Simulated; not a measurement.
# ZnGaCl4: one candidate structure

Where does ZnGaCl4 go from the start given, HoCdCu4 type (F-43m, No. 216)?

Method: DFT PBE, scalar-relativistic, plane waves, PAW.

## Step 1: The structure to begin with

The structure is cubic, space group F-43m (No. 216). The conventional cell has a = 7.964 Å, b = 7.964 Å, c = 7.964 Å, α = 90.00°, β = 90.00°, γ = 90.00°. Zn (site symmetry -43m) has 12 Cl at 3.30 Å and 4 Ga at 3.45 Å in its first shell of neighbours. Ga (site symmetry -43m) has 12 Cl at 3.30 Å and 4 Zn at 3.45 Å in its first shell of neighbours. Around Cl (site symmetry 3m) lie 6 Cl at 2.80 to 2.83 Å and 3 Ga at 3.30 Å and 3 Zn at 3.30 Å.

As a file:

```xyz
6
Lattice="0.0000 3.9819 3.9819 3.9819 0.0000 3.9819 3.9819 3.9819 0.0000" Properties=species:S:1:pos:R:3 pbc="T T T"
Zn    1.9910    1.9910    1.9910
Ga    0.0000    0.0000    0.0000
Cl    2.9803    4.9835    2.9803
Cl    2.9803    2.9803    4.9835
Cl    4.9835    4.9835    4.9835
Cl    4.9835    2.9803    2.9803
```

## Step 2: Quick check of gap, pressure and forces

Contents of input.yaml:

```yaml
crystal:
  lattice:
    - [0.0, 3.9819234, 3.9819234]
    - [3.9819234, 0.0, 3.9819234]
    - [3.9819234, 3.9819234, 0.0]
  atoms:
    - { symbol: Zn, position: [0.25, 0.25, 0.25] }
    - { symbol: Ga, position: [0.0, 0.0, 0.0] }
    - { symbol: Cl, position: [0.62577, 0.12269, 0.62577] }
    - { symbol: Cl, position: [0.62577, 0.62577, 0.12269] }
    - { symbol: Cl, position: [0.62577, 0.62577, 0.62577] }
    - { symbol: Cl, position: [0.12269, 0.62577, 0.62577] }
basis:
  ecutwfc: 420
kpoints:
  mp_grid: { grid: [4, 4, 4] }
hamiltonian:
  xc: pbe
scf:
  occupations: { method: gaussian, width: 0.1 }
  lower_state_search: "off"
output:
  forces: true
  stress: true
  eigenvalues: true
```

Command:

```bash
dft run input.yaml --threads 1 --pin off --max-ram 2560MiB --backend cpu --events-out ev --progress --plain --runs-dir out
```

Standard output, shortened:

```text
Warning: RAYON_NUM_THREADS=1 ignored (pool sized by the plan → 1); use --threads N
[...]
Pseudopotentials: kind: paw
Pseudopotential: Zn, paw, valence charge 12, recommended cutoff 420 eV (normal), Zn.paw
Pseudopotential: Ga, paw, valence charge 13, recommended cutoff 420 eV (normal), Ga.paw
Pseudopotential: Cl, paw, valence charge 7, recommended cutoff 420 eV (normal), Cl.paw
Functional definition: PBE
[...]
Crystal: 6 atoms, lattice volume = 126.272 Å³
Basis set: ecut = 420 eV, 2445 PW (Γ), exchange–correlation on 80×80×80 points (8 copies of the dense FFT grid, shifted against one another)
Bands: 33, of which v1, the nominal top of the filled ones, is band 27 counted from 1 (26 counted from 0)
Symmetry: 24 space group operations
Space group: F-43m (ITA 216), of the structure as read, at distance tolerance 5.0e-5 Å
k-points: 8 of 64 (time reversal used)
[...]
SCF iter   1: F=—  HF=-11417.730106 eV  |F-HF|=—  |Δ(HF+E_count)|=         —  Δρ=4.14e-3  dr2=5.74e-2  ethr=1.77e-3  ⟨swp⟩=8.4  Hψ=1157  notcnv=0
[...]
SCF iter  10: F=-11417.717204 eV  HF=-11417.717204 eV  |F-HF|=1.48e-9  |Δ(HF+E_count)|=   2.58e-9  Δρ=8.51e-7  dr2=1.71e-9  ethr=1.89e-10  ⟨swp⟩=7.5  Hψ=927  notcnv=0
[...]
SCF converged after 10 iterations
Free energy (F): -11417.717204 eV
[...]
E sigma→0 (E₀):  -11417.699794 eV
Entropy (-TS):   -0.034821 eV (-5.803 meV/atom)
Fermi energy:    5.365608 eV
[...]
--- Forces (eV/Å), atoms counted from 1 ---
  atom   1  Zn    -0.00000000     0.00000000     0.00000000
  atom   2  Ga     0.00000000    -0.00000000     0.00000000
  atom   3  Cl     0.20783756    -0.20783756     0.20783756
  atom   4  Cl     0.20783756     0.20783756    -0.20783756
  atom   5  Cl    -0.20783756    -0.20783756    -0.20783756
  atom   6  Cl    -0.20783756     0.20783756     0.20783756
[...]
--- Stress (GPa, compression-positive) ---
        5.990675      -0.000000      -0.000000
        0.000000       5.990675      -0.000000
        0.000000      -0.000000       5.990675
  P = ⅓ Tr σ = 5.9907 GPa (59.907 kbar)
--- Band table (eV; the first three rows and the last of 8) ---
[...]
```

Run time: 4.3 s. Hardware: 1 thread of Arm Neoverse V1, shared host; peak memory 0.34 GiB.

From the probe: pressure 6.0 GPa, largest force 0.36 eV/Å, gap on this mesh none (metal). Stress or forces are large, so a loose relaxation on a coarse mesh comes first.

## Step 3: A loose first relaxation

Changes to input.yaml since step 2:

```diff
@@ -25 +25,6 @@
   eigenvalues: true
+relax:
+  adjacent_minimum: "off"
+  f_tol: 0.04
+  max_steps: 70
+  cell: { stress_tol: 0.4 }
```

Command:

```bash
dft run input.yaml --threads 1 --pin off --max-ram 2560MiB --backend cpu --events-out ev --progress --plain --runs-dir out
```

Standard output:

```text
Warning: RAYON_NUM_THREADS=1 ignored (pool sized by the plan → 1); use --threads N
Engine: dft, aarch64-unknown-linux-gnu
[... 5 set-up lines as earlier in the session ...]
  parameter kappa = 0.804
  parameter beta = 0.06672455060314922
  exchange = pbe_x(kappa = kappa, mu = beta*pi^2/3)
  correlation = pbe_c(beta = beta)
Crystal: 6 atoms, lattice volume = 126.272 Å³
Basis set: ecut = 420 eV, 2445 PW (Γ), exchange–correlation on 80×80×80 points (8 copies of the dense FFT grid, shifted against one another)
Bands: 33, of which v1, the nominal top of the filled ones, is band 27 counted from 1 (26 counted from 0)
[... 2 set-up lines as earlier in the session ...]
k-points: 8 of 64 (time reversal used)
Non-local potential: Zn, projectors of the file, l = 0: 2, l = 1: 2, l = 2: 3, l = 3: 1
Non-local potential: Ga, projectors of the file, l = 0: 2, l = 1: 2, l = 2: 3, l = 3: 1
Non-local potential: Cl, projectors of the file, l = 0: 2, l = 1: 2, l = 2: 2
PAW form: soft (Blöchl's): semilocal exchange-correlation on the pseudo side does not see the compensation charge
PAW one-centre angular grid: Zn, 590 points (default); XC on 64 Gauss nodes
PAW one-centre angular grid: Ga, 590 points (default); XC on 64 Gauss nodes
PAW one-centre angular grid: Cl, 110 points (default); XC on 64 Gauss nodes
Initial density: superposition of atomic densities (neutral atoms: chi_scale 0, normalization atom), corrected by the library's trained network
Initial wavefunctions: pseudopotential atomic-orbital guess
Functional: x = pbe(κ = 0.804, μ = 0.2195149727645171), c = pbe(β = 0.06672455060314922)
SCF iter   1: F=—  HF=-11417.730106 eV  |F-HF|=—  |Δ(HF+E_count)|=         —  Δρ=4.14e-3  dr2=5.74e-2  ethr=1.77e-3  ⟨swp⟩=8.4  Hψ=1157  notcnv=0
preconditioner: auto → Resta (q_TF=auto, 2.361 Å⁻¹)  ε∞=5.9  [insulator: Δε(μ)=0.204 eV  Ē_g=10.844 eV  σ=0.100 eV  W_gap=0.73  n_scr=26 (ndim 8)  ℏωp=24.1 eV  f_vac=0.000  D(μ)=4.08/eV (n_scr^D=26)  ε∞_Penn≈5.9]
SCF iter   2: F=—  HF=-11417.719724 eV  |F-HF|=—  |Δ(HF+E_count)|=   1.04e-2  Δρ=2.32e-3  dr2=1.42e-2  ethr=1.08e-4  ⟨swp⟩=1.0  Hψ=328  notcnv=0
SCF iter   3: F=—  HF=-11417.718207 eV  |F-HF|=—  |Δ(HF+E_count)|=   1.52e-3  Δρ=1.39e-3  dr2=1.43e-3  ethr=2.69e-5  ⟨swp⟩=2.1  Hψ=341  notcnv=0  defer=2
SCF iter   4: F=—  HF=-11417.717244 eV  |F-HF|=—  |Δ(HF+E_count)|=   9.62e-4  Δρ=4.68e-4  dr2=4.35e-4  ethr=2.70e-6  ⟨swp⟩=2.0  Hψ=369  notcnv=0  defer=2
SCF iter   5: F=—  HF=-11417.717299 eV  |F-HF|=—  |Δ(HF+E_count)|=   5.47e-5  Δρ=4.78e-4  dr2=7.05e-4  ethr=8.20e-7  ⟨swp⟩=2.1  Hψ=374  notcnv=0
SCF iter   6: F=—  HF=-11417.717236 eV  |F-HF|=—  |Δ(HF+E_count)|=   6.33e-5  Δρ=2.84e-4  dr2=2.58e-4  ethr=8.20e-7  ⟨swp⟩=1.0  Hψ=256  notcnv=0
SCF iter   7: F=—  HF=-11417.717204 eV  |F-HF|=—  |Δ(HF+E_count)|=   3.23e-5  Δρ=8.19e-5  dr2=2.13e-5  ethr=4.88e-7  ⟨swp⟩=1.0  Hψ=256  notcnv=0
SCF iter   8: F=—  HF=-11417.717205 eV  |F-HF|=—  |Δ(HF+E_count)|=   1.23e-6  Δρ=2.49e-5  dr2=2.19e-6  ethr=4.02e-8  ⟨swp⟩=2.0  Hψ=300  notcnv=0
SCF iter   9: F=—  HF=-11417.717205 eV  |F-HF|=—  |Δ(HF+E_count)|=   2.40e-7  Δρ=6.07e-6  dr2=1.31e-7  ethr=4.12e-9  ⟨swp⟩=1.5  Hψ=267  notcnv=0
SCF iter  10: F=-11417.717204 eV  HF=-11417.717204 eV  |F-HF|=1.41e-9  |Δ(HF+E_count)|=   5.13e-9  Δρ=8.38e-7  dr2=1.59e-9  ethr=1.89e-10  ⟨swp⟩=8.1  Hψ=927  notcnv=0
SCF 1 converged in 10 iterations: F = -11417.717204 eV  dr2 = 1.59e-9
relax step   1: F+E_penalty+E_count = -11417.71720450 eV  Δ(F+E_penalty+E_count) = +0.000e0 eV  max|allowed force component| = 2.078e-1 eV/Å  Δτ_max = 0.0000 Å  P = +5.991 GPa  Ω = 126.272 Å³  (10 SCF iters, dr2 threshold 1.00e-7 eV, accepted)
Crystal: 6 atoms, lattice volume = 142.738 Å³
Basis set: ecut = 420 eV, 2741 PW (Γ), exchange–correlation on 80×80×80 points (8 copies of the dense FFT grid, shifted against one another)
Initial density: handed on by an earlier stage of this run
Initial wavefunctions: those handed on with the density
SCF iter   1: F=—  HF=-11418.342967 eV  |F-HF|=—  |Δ(HF+E_count)|=         —  Δρ=2.23e-2  dr2=2.50e0  ethr=3.10e-3  ⟨swp⟩=8.5  Hψ=1311  notcnv=0  defer=1
preconditioner: auto → Kerker (q_TF=auto, 2.313 Å⁻¹)  [metal: Δε(μ)=0.012 eV  Ē_g=10.450 eV  σ=0.100 eV  W_gap=0.06  n_scr=26 (ndim 8)  ℏωp=22.6 eV  f_vac=0.000  D(μ)=14.52/eV (n_scr^D=180)]
SCF iter   2: F=—  HF=-11418.156990 eV  |F-HF|=—  |Δ(HF+E_count)|=   1.86e-1  Δρ=1.02e-2  dr2=5.83e-1  ethr=3.10e-3  ⟨swp⟩=1.0  Hψ=328  notcnv=0  defer=2
SCF iter   3: F=—  HF=-11418.103516 eV  |F-HF|=—  |Δ(HF+E_count)|=   5.35e-2  Δρ=4.41e-3  dr2=6.58e-2  ethr=1.10e-3  ⟨swp⟩=2.1  Hψ=329  notcnv=0  defer=8
SCF iter   4: F=—  HF=-11418.091658 eV  |F-HF|=—  |Δ(HF+E_count)|=   1.19e-2  Δρ=2.59e-3  dr2=1.04e-2  ethr=1.24e-4  ⟨swp⟩=2.2  Hψ=403  notcnv=0  defer=8
SCF iter   5: F=—  HF=-11418.090286 eV  |F-HF|=—  |Δ(HF+E_count)|=   1.37e-3  Δρ=6.46e-4  dr2=7.72e-4  ethr=1.96e-5  ⟨swp⟩=2.0  Hψ=490  notcnv=0  defer=8
SCF iter   6: F=—  HF=-11418.090226 eV  |F-HF|=—  |Δ(HF+E_count)|=   6.03e-5  Δρ=2.19e-4  dr2=2.46e-4  ethr=1.46e-6  ⟨swp⟩=2.0  Hψ=321  notcnv=0  defer=8
SCF iter   7: F=—  HF=-11418.090165 eV  |F-HF|=—  |Δ(HF+E_count)|=   6.09e-5  Δρ=8.98e-5  dr2=2.13e-5  ethr=4.65e-7  ⟨swp⟩=2.1  Hψ=373  notcnv=0  defer=8
SCF iter   8: F=—  HF=-11418.090167 eV  |F-HF|=—  |Δ(HF+E_count)|=   2.12e-6  Δρ=7.06e-5  dr2=8.85e-6  ethr=4.02e-8  ⟨swp⟩=2.0  Hψ=358  notcnv=0  defer=8
SCF iter   9: F=—  HF=-11418.090162 eV  |F-HF|=—  |Δ(HF+E_count)|=   5.05e-6  Δρ=1.72e-5  dr2=8.52e-7  ethr=1.67e-8  ⟨swp⟩=2.0  Hψ=433  notcnv=0  defer=8
SCF iter  10: F=-11418.090162 eV  HF=-11418.090162 eV  |F-HF|=7.69e-9  |Δ(HF+E_count)|=   1.20e-7  Δρ=4.37e-6  dr2=2.38e-8  ethr=1.13e-9  ⟨swp⟩=10.2  Hψ=1209  notcnv=0
SCF 2 converged in 10 iterations: F = -11418.090162 eV  dr2 = 2.38e-8
relax step   2: F+E_penalty+E_count = -11418.09016208 eV  Δ(F+E_penalty+E_count) = -3.730e-1 eV  max|allowed force component| = 3.450e-2 eV/Å  Δτ_max = 0.0300 Å  P = +1.480 GPa  Ω = 142.738 Å³  energy of the carried Pulay correction = -1.648e-3 eV  (10 SCF iters, dr2 threshold 6.00e-7 eV, accepted)
Crystal: 6 atoms, lattice volume = 149.436 Å³
Basis set: ecut = 420 eV, 2891 PW (Γ), exchange–correlation on 80×80×80 points (8 copies of the dense FFT grid, shifted against one another)
iter 1 solved again at ethr=4.70e-4 eV; its pass at ethr=3.10e-3 eV (dr2=2.49e-1 eV) is discarded
SCF iter   1: F=—  HF=-11418.151941 eV  |F-HF|=—  |Δ(HF+E_count)|=         —  Δρ=6.89e-3  dr2=2.49e-1  ethr=4.70e-4  ⟨swp⟩=1.1  Hψ=1574  notcnv=0
preconditioner: auto → Kerker (q_TF=auto, 2.295 Å⁻¹)  [metal: Δε(μ)=0.080 eV  Ē_g=10.269 eV  σ=0.100 eV  W_gap=0.40  n_scr=26 (ndim 8)  ℏωp=22.1 eV  f_vac=0.000  D(μ)=13.05/eV (n_scr^D=168)]
SCF iter   2: F=—  HF=-11418.132486 eV  |F-HF|=—  |Δ(HF+E_count)|=   1.95e-2  Δρ=3.09e-3  dr2=5.72e-2  ethr=4.70e-4  ⟨swp⟩=1.0  Hψ=264  notcnv=0
preconditioner: auto → Resta (q_TF=auto, 2.295 Å⁻¹)  ε∞=5.6  [insulator: Δε(μ)=0.129 eV  Ē_g=10.292 eV  σ=0.100 eV  W_gap=0.59  n_scr=26 (ndim 8)  ℏωp=22.1 eV  f_vac=0.000  D(μ)=11.84/eV (n_scr^D=136)  ε∞_Penn≈5.6]
SCF iter   3: F=—  HF=-11418.126543 eV  |F-HF|=—  |Δ(HF+E_count)|=   5.94e-3  Δρ=1.33e-3  dr2=6.04e-3  ethr=1.08e-4  ⟨swp⟩=2.0  Hψ=328  notcnv=0
SCF iter   4: F=—  HF=-11418.125480 eV  |F-HF|=—  |Δ(HF+E_count)|=   1.06e-3  Δρ=7.95e-4  dr2=7.93e-4  ethr=1.14e-5  ⟨swp⟩=2.0  Hψ=432  notcnv=0
SCF iter   5: F=—  HF=-11418.125382 eV  |F-HF|=—  |Δ(HF+E_count)|=   9.80e-5  Δρ=1.46e-4  dr2=3.88e-5  ethr=1.50e-6  ⟨swp⟩=2.0  Hψ=490  notcnv=0
SCF iter   6: F=—  HF=-11418.125374 eV  |F-HF|=—  |Δ(HF+E_count)|=   7.40e-6  Δρ=4.66e-5  dr2=6.01e-6  ethr=7.32e-8  ⟨swp⟩=2.1  Hψ=370  notcnv=0
SCF iter   7: F=—  HF=-11418.125375 eV  |F-HF|=—  |Δ(HF+E_count)|=   7.71e-7  Δρ=1.91e-5  dr2=6.71e-7  ethr=1.13e-8  ⟨swp⟩=2.0  Hψ=455  notcnv=0
SCF iter   8: F=-11418.125375 eV  HF=-11418.125375 eV  |F-HF|=1.03e-7  |Δ(HF+E_count)|=   1.62e-7  Δρ=1.03e-5  dr2=1.69e-7  ethr=1.13e-9  ⟨swp⟩=9.8  Hψ=1281  notcnv=0
SCF 3 converged in 8 iterations: F = -11418.125375 eV  dr2 = 1.69e-7
relax step   3: F+E_penalty+E_count = -11418.12537485 eV  Δ(F+E_penalty+E_count) = -3.521e-2 eV  max|allowed force component| = 3.218e-2 eV/Å  Δτ_max = 0.0091 Å  P = +0.287 GPa  Ω = 149.436 Å³  energy of the carried Pulay correction = -2.262e-3 eV  (8 SCF iters, dr2 threshold 6.00e-7 eV, accepted)
Initial wavefunctions: pseudopotential atomic-orbital guess (no wavefunctions were taken with the density)
iter 1 solved again at ethr=9.36e-7 eV; its pass at ethr=3.10e-3 eV (dr2=4.96e-4 eV) is discarded
SCF iter   1: F=—  HF=-11418.105804 eV  |F-HF|=—  |Δ(HF+E_count)|=         —  Δρ=9.44e-4  dr2=5.01e-5  ethr=9.36e-7  ⟨swp⟩=3.2  Hψ=1725  notcnv=0
preconditioner: auto → Kerker (q_TF=auto, 2.295 Å⁻¹)  [metal: Δε(μ)=0.126 eV  Ē_g=10.299 eV  σ=0.100 eV  W_gap=0.49  n_scr=26 (ndim 8)  ℏωp=22.1 eV  f_vac=0.000  D(μ)=10.18/eV (n_scr^D=112)]
SCF iter   2: F=—  HF=-11418.122471 eV  |F-HF|=—  |Δ(HF+E_count)|=   1.67e-2  Δρ=4.86e-4  dr2=2.31e-5  ethr=9.45e-8  ⟨swp⟩=2.0  Hψ=441  notcnv=0
SCF iter   3: F=—  HF=-11418.127130 eV  |F-HF|=—  |Δ(HF+E_count)|=   4.66e-3  Δρ=1.95e-4  dr2=4.49e-6  ethr=4.35e-8  ⟨swp⟩=2.0  Hψ=400  notcnv=0
SCF iter   4: F=—  HF=-11418.128031 eV  |F-HF|=—  |Δ(HF+E_count)|=   9.01e-4  Δρ=3.20e-5  dr2=8.01e-7  ethr=8.47e-9  ⟨swp⟩=2.0  Hψ=400  notcnv=0
SCF iter   5: F=—  HF=-11418.128032 eV  |F-HF|=—  |Δ(HF+E_count)|=   1.33e-6  Δρ=6.82e-6  dr2=3.74e-8  ethr=1.51e-9  ⟨swp⟩=2.0  Hψ=379  notcnv=0
SCF iter   6: F=—  HF=-11418.128032 eV  |F-HF|=—  |Δ(HF+E_count)|=   2.38e-7  Δρ=2.23e-6  dr2=1.06e-8  ethr=7.06e-11  ⟨swp⟩=2.0  Hψ=397  notcnv=0
SCF iter   7: F=-11418.128032 eV  HF=-11418.128032 eV  |F-HF|=2.12e-9  |Δ(HF+E_count)|=   4.92e-8  Δρ=9.31e-7  dr2=2.42e-9  ethr=7.25e-12  ⟨swp⟩=4.0  Hψ=921  notcnv=0
SCF 4 converged in 7 iterations: F = -11418.128032 eV  dr2 = 2.42e-9
relax step   4: F+E_penalty+E_count = -11418.12803238 eV  Δ(F+E_penalty+E_count) = -2.658e-3 eV  max|allowed force component| = 3.219e-2 eV/Å  Δτ_max = 0.0000 Å  P = +0.305 GPa  Ω = 149.436 Å³  stress off target by 3.05e-1 GPa  SCF on the basis re-selected at this cell (its energy is not comparable with the rows above)  (7 SCF iters)
basis re-selected at this cell: Δ(F+E_penalty+E_count) = -2.658e-3 eV, ΔP = +0.018 GPa vs the last step (what re-selecting the basis moved, of the pressure what is left beyond the Pulay correction that the steps carried, after the strain that the cell walked since its last selection, with what the two solves' SCF thresholds leave and, on support functions, any second-order correction that the steps lacked; it is no measure of the basis error at this ecutwfc). This SCF's stress stands 3.05e-1 GPa from its target on what of the cell is left free (relax.cell.stress_tol is 4.00e-1 GPa) and its largest allowed force component is 3.22e-2 eV/Å (relax.f_tol is 4.00e-2 eV/Å): within both
SCF converged after 7 iterations
Free energy (F): -11418.128032 eV
Harris-Foulkes:  -11418.128032 eV  (|F-HF|=2.12e-9)
Internal energy: -11418.077275 eV  (E = F + TS)
E sigma→0 (E₀):  -11418.102654 eV
Entropy (-TS):   -0.050757 eV (-8.460 meV/atom)
Fermi energy:    3.344810 eV
--- Per-component energies (eV) ---
  E_band       = -192.268636
  E_kinetic    = 877.657624
  E_local      = -4897.203048  (includes V_loc(G=0)·N_el)
  E_nonlocal   = 1149.704303
  E_hartree    = 2023.911200
  E_xc         = -627.279835
  E_vxc        = -586.904623  (∫ρ·V_xc dr)
  E_paw        = -6445.849947  (= ΣΔE_a)
  E_vpaw       = -783.346942  (= ΣTr[D̂ρ^β])
  E_aug_tail   = -0.000116  (compensation charges beyond the density's cutoff)
  E_ewald      = -3499.017457
  E_smearing   = -0.050757  (= −TS)
  E_closure    = 0.000000  (closes the sum)
  Σ components = -11418.128032   (vs F -11418.128032, Δ=0.00e0)
--- Forces (eV/Å), atoms counted from 1 ---
  atom   1  Zn    -0.00000000     0.00000000     0.00000000
  atom   2  Ga     0.00000000    -0.00000000    -0.00000000
  atom   3  Cl     0.03219406    -0.03219406     0.03219406
  atom   4  Cl     0.03219406     0.03219406    -0.03219406
  atom   5  Cl    -0.03219406    -0.03219406    -0.03219406
  atom   6  Cl    -0.03219406     0.03219406     0.03219406
  max |Σ_I F_I| component: 4.16e-17 eV/Å
--- Stress (GPa, compression-positive) ---
        0.305274       0.000000       0.000000
        0.000000       0.305274      -0.000000
        0.000000      -0.000000       0.305274
  P = ⅓ Tr σ = 0.3053 GPa (3.053 kbar)
--- Band table (eV; the first three rows and the last of 8) ---
  k-point 0: bands = ["-11.8454", "-11.0066", "-11.0066", "-11.0066", "-11.0018", "-11.0018", "-10.2289", "-10.2289", "-10.2289", "-2.3249", "-2.3249", "-2.3249", "-2.3228", "-2.3228", "-1.9063", "-0.6782", "-0.3797", "-0.3797", "-0.3797", "0.5410", "0.5410", "2.9575", "2.9575", "2.9575", "3.1121", "3.5811", "3.5811", "3.5811", "5.7870", "5.7870", "5.7870", "9.9267", "9.9267"]
  k-point 1: bands = ["-11.7050", "-11.0068", "-11.0066", "-11.0066", "-11.0025", "-11.0025", "-10.4494", "-10.2343", "-10.2343", "-2.3288", "-2.3260", "-2.3260", "-2.3107", "-2.3107", "-1.5489", "-1.1608", "-0.1991", "-0.1991", "0.4183", "0.5900", "0.5900", "2.4541", "2.4541", "2.5184", "2.9636", "3.0206", "3.5188", "3.5188", "6.2449", "6.2449", "6.7918", "8.8247", "9.6960"]
  k-point 2: bands = ["-11.4971", "-11.0074", "-11.0069", "-11.0069", "-11.0030", "-11.0030", "-10.7334", "-10.2397", "-10.2397", "-2.3196", "-2.3160", "-2.3160", "-2.3093", "-2.3093", "-1.6146", "-0.7377", "-0.1049", "-0.1049", "1.0114", "1.1328", "1.1328", "1.4102", "1.5185", "1.5185", "2.9698", "3.1070", "3.5119", "3.5119", "6.4480", "6.7787", "6.7787", "9.4945", "9.4945"]
  k-point 7: bands = ["-11.1840", "-11.1273", "-11.0041", "-11.0039", "-11.0037", "-10.9748", "-10.9739", "-10.2633", "-10.2610", "-2.3443", "-2.3122", "-2.3104", "-2.3083", "-2.3006", "-1.3976", "-0.4557", "-0.2486", "-0.2024", "1.0851", "1.1299", "1.1744", "1.1903", "1.6312", "2.2931", "2.3033", "3.0050", "3.0538", "3.4912", "6.2675", "6.4715", "7.5914", "9.1703", "9.4528"]
--- Relaxed structure (3 steps of the walk, 3 accepted, 1 SCFs on fresh bases) ---
  F+E_penalty+E_count = -11418.12803238 eV   max|allowed force component| = 3.219e-2 eV/Å   (the final SCF, on the basis selected at the relaxed cell)
  cell:  # Å, volume = 149.4364 Å³
    - [2.0381488131582357e-33, 4.211874608403126, 4.211874608403126]
    - [4.211874608403126, -3.821529024671693e-33, 4.211874608403126]
    - [4.211874608403126, 4.211874608403126, -4.025343905987516e-33]
  atoms:
    - { symbol: Zn, position: [0.25, 0.25, 0.25] }
    - { symbol: Ga, position: [-3.2673722628180505e-19, 1.0891240876060331e-19, 7.260827250706942e-20] }
    - { symbol: Cl, position: [0.6242546213028265, 0.1272361360915204, 0.6242546213028266] }
    - { symbol: Cl, position: [0.6242546213028265, 0.6242546213028265, 0.1272361360915204] }
    - { symbol: Cl, position: [0.6242546213028265, 0.6242546213028265, 0.6242546213028265] }
    - { symbol: Cl, position: [0.1272361360915204, 0.6242546213028265, 0.6242546213028266] }
```

It took 19 s on 1 thread of Arm Neoverse V1, shared host; peak memory 0.37 GiB.

Step by step:

```
step  energy from step 1 (eV/cell)  largest force component (eV/Å)  pressure (GPa)  volume (Å³)
   1                        0.0000                          0.2078            5.99       126.27
   2                       -0.3730                          0.0345            1.48       142.74
   3                       -0.4082                          0.0322            0.29       149.44
   4                       -0.4108                          0.0322            0.31       149.44
```

Step 1 is the start. Step 4 repeats the geometry before it on a plane-wave basis chosen anew for that cell, so its energy need not be comparable with the rows above.

Lengths and angles in the start's conventional setting:

|  | before | after | change |
| --- | --- | --- | --- |
| a (Å) | 7.964 | 8.424 | +5.8 % |
| b (Å) | 7.964 | 8.424 | +5.8 % |
| c (Å) | 7.964 | 8.424 | +5.8 % |
| volume (Å³/atom) | 21.05 | 24.91 | +18.3 % |
| shortest distance (Å) | 2.798 | 2.960 | +5.8 % |
| space group (0.01 Å) | F-43m | F-43m | same |


Forces and stress were held to the start's 24 operations: a distortion of lower symmetry was not tested.

(Continued in part 2 of 2.)
